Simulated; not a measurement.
Write a Python script for the DFT code, driven from Python that makes a single point in a Gaussian basis of AlBrClGeH3, SMILES [AlH2][GeH]([Cl])[Br]. Use: r2SCAN, 6-31G* basis, multiplicity 1.

```
atom    x (Å)    y (Å)    z (Å)
  Al  -0.7795   1.0743   0.5302
  Ge   0.7446  -0.4888  -0.4278
  Cl   2.2841  -0.8849   0.9970
  Br  -0.2970  -2.4541  -0.9299
   H  -1.9122   1.7408  -0.4866
   H  -1.3744   0.8435   1.9890
   H   1.3956   0.1011  -1.7175
```

`energy_albrclgeh3.py`:
```python
# -*- coding: utf-8 -*-
from dataclasses import dataclass
from pathlib import Path
import warnings

import dft


@dataclass(frozen=True)
class Settings:
    basis: str = "6-31G*"
    xc: str = "r2scan"


opts = Settings()

warnings.simplefilter("ignore", dft.DeckWarning)

mol = (
    dft.Crystal.molecule()
    .atom("Al", [-0.7795, 1.0743, 0.5302])
    .atom("Ge", [0.7446, -0.4888, -0.4278])
    .atom("Cl", [2.2841, -0.8849, 0.997])
    .atom("Br", [-0.297, -2.4541, -0.9299])
    .atom("H", [-1.9122, 1.7408, -0.4866])
    .atom("H", [-1.3744, 0.8435, 1.989])
    .atom("H", [1.3956, 0.1011, -1.7175])
)

calculation = (
    mol.calculation()
    .basis(gaussian=opts.basis)
    .functional(opts.xc)
    .orbitals()
)
res = calculation.run(threads=1, runs_dir="runs")
summary = res.report

print(f"E = {summary['free_energy_ev']:.6f} eV = {summary['free_energy_ev'] / 27.211386246:.7f} Ha")
print("converged:", summary["converged"], " doubts:", summary["published_state_doubts"] or "none")

field = summary["mean_field"]
print("<S^2> =", round(abs(field["state"]["spin_squared"]), 4), " all-electron relativity setting:", field["relativity"])
print("passes:", field["passes"])
if "symmetry" in field:
    print("occupied orbitals by irrep:", field["symmetry"]["occupied"])

lines = Path(summary["orbitals_path"]).read_text().splitlines()
field_of = lambda key: [line.split("=")[1].strip() for line in lines if line.startswith(key)]
orbitals = [(27.211386 * float(e), s, float(n)) for e, s, n in zip(field_of("Ene="), field_of("Spin="), field_of("Occup="))]
homo = max(e for e, _, n in orbitals if n > 0.5)
lumo = min(e for e, _, n in orbitals if n < 0.5)
for e, spin, n in sorted(orbitals):
    if homo - 10 < e < lumo + 5:
        print(f"{spin:6s} {e:10.3f} eV  occupation {n:.0f}")
```

Output of `python energy_albrclgeh3.py`:
```text
E = -145715.446157 eV = -5354.9438768 Ha
converged: True  doubts: none
<S^2> = 0.0  all-electron relativity setting: none
passes: {'evaluations': 14, 'products': 12}
occupied orbitals by irrep: [{'A': 50}, {'A': 50}]
Alpha     -14.347 eV  occupation 2
Alpha     -10.852 eV  occupation 2
Alpha     -10.186 eV  occupation 2
Alpha     -10.037 eV  occupation 2
Alpha      -8.931 eV  occupation 2
Alpha      -8.166 eV  occupation 2
Alpha      -8.004 eV  occupation 2
Alpha      -7.789 eV  occupation 2
Alpha      -7.709 eV  occupation 2
Alpha      -6.852 eV  occupation 2
Alpha      -3.554 eV  occupation 0
Alpha      -1.533 eV  occupation 0
Alpha      -0.721 eV  occupation 0
Alpha      -0.057 eV  occupation 0
Alpha       1.106 eV  occupation 0
```

Total energies depend on the basis set; only differences at equal settings carry meaning. The geometry is a force-field or estimated start, not a minimum of this method, and the basis set is short of its limit. Alpha marks a spatial orbital of a restricted run, filled by both spins. Levels such as HOMO and LUMO are orbital energies: with these approximate functionals they aren't the ionisation energy and electron affinity, and their gap isn't the fundamental gap. The whole script took 9 s on 1 thread of Intel(R) Xeon(R) Platinum 8259CL CPU @ 2.50GHz (Skylake/Cascade Lake), with other jobs on the host, peak memory 0.25 GiB.

(A comment or docstring line of the script was reworded after the run, the code is as it ran; lines on the test bed's own set-up are left out of the output.)
